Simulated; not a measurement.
# Be2Ag: substituted relatives

An exercise on one series of results from a longer session: the logs are not shown, and one member is left open.

Program: an electronic-structure code. Level of theory: DFT PBEsol, scalar-relativistic, plane waves, PAW. These are calculated values, not measurements.

1 further run of the same task is left out (set aside as unsound or not needed). Runs told in other sessions of the task aren't counted.

## Starting point

The structure is cubic, space group Fd-3m (No. 227). Conventional cell: a = 6.340 Å, b = 6.340 Å, c = 6.340 Å, α = 90.00°, β = 90.00°, γ = 90.00°. Be (site symmetry -3m) has 6 Be at 2.24 Å and 6 Ag at 2.63 Å in its first shell of neighbours. Around Ag (site symmetry -43m) lie 12 Be at 2.63 Å and 4 Ag at 2.75 Å.

As a file:

```
CELL_PARAMETERS angstrom
0.00000 3.17016 3.17016
3.17016 0.00000 3.17016
3.17016 3.17016 0.00000
ATOMIC_POSITIONS crystal
Be 0.12500 0.12500 0.12500
Be 0.62500 0.12500 0.12500
Be 0.12500 0.12500 0.62500
Be 0.12500 0.62500 0.12500
Ag 0.50000 0.50000 0.50000
Ag 0.75000 0.75000 0.75000
```

It is the result of an earlier relaxation at this level (volume 10.62 Å³/atom; gap on the mesh: none (metal)).

The first run:

File input.yaml:

```yaml
crystal:
  lattice:
    - [0.0, 3.6358856996, 3.6358856996]
    - [3.6358856996, 0.0, 3.6358856996]
    - [3.6358856996, 3.6358856996, 0.0]
  atoms:
    - { symbol: Mg, position: [0.125, 0.125, 0.125] }
    - { symbol: Mg, position: [0.625, 0.125, 0.125] }
    - { symbol: Mg, position: [0.125, 0.125, 0.625] }
    - { symbol: Mg, position: [0.125, 0.625, 0.125] }
    - { symbol: Cu, position: [0.5, 0.5, 0.5] }
    - { symbol: Cu, position: [0.75, 0.75, 0.75] }
basis:
  ecutwfc: 420
kpoints:
  mp_grid: { grid: [4, 4, 4] }
hamiltonian:
  xc: pbesol
scf:
  occupations: { method: gaussian, width: 0.1 }
output:
  forces: true
  stress: true
  eigenvalues: true
```

Run with:

```
$ dft run input.yaml --threads 1 --pin off --max-ram 2560MiB --backend cpu --events-out ev --progress --plain --runs-dir out
```

Steps of the session up to this table: A first look at the start (Mg2Cu); Rough relaxation on the coarse mesh (Mg2Cu); Full relaxation (Mg2Cu); Probe: one point at the start (Ba2Cu); The relaxation (Ba2Cu); Second relaxation, mesh chosen anew (Ba2Cu).

One of the session's tables, all rows but one given; the rest of the session is left out.

It belongs to the step «The crystals compared». Lengths are those of the vectors of the cell that was run:

| swap | volume (Å³/atom) | a (Å) | b (Å) | c (Å) | ΔH_f (eV/atom) |
| --- | --- | --- | --- | --- | --- |
| none | 10.62 | 4.483 | 4.483 | 4.483 | -0.027 |
| Ag → Na | 13.37 | 4.840 | 4.840 | 4.840 | 0.580 |
| Ag → Li | 10.03 | 4.399 | 4.399 | 4.399 | 0.107 |
| Ag → Cu, Be → Mg | 18.90 | 5.433 | 5.433 | 5.433 | 0.448 |
| Ag → Cu, Be → Ba | ? | ? | ? | ? | ? |

Estimate the missing values for Ag → Cu, Be → Ba.

The run gave: volume (Å³/atom): 36.83; a (Å): 6.786; b (Å): 6.786; c (Å): 6.786; ΔH_f (eV/atom): 0.876. In the column «volume (Å³/atom)» it is the highest.

Lengths are those of the computed cell. ΔH_f is taken against the elements in their standard states, computed with the same functional; temperature and zero-point motion are left out. Rows of earlier swaps come from the sessions before.

Wall time of the runs with 6 atoms in the input: PBEsol single point (2 runs), 1.9 to 4.5 s each; PBEsol cell relaxation (7 runs), 6.8 to 86 s each. They ran on one thread of Arm Neoverse V2. This isn't a like-for-like benchmark. The hosts were shared, so the times are rough. The program was a development build.
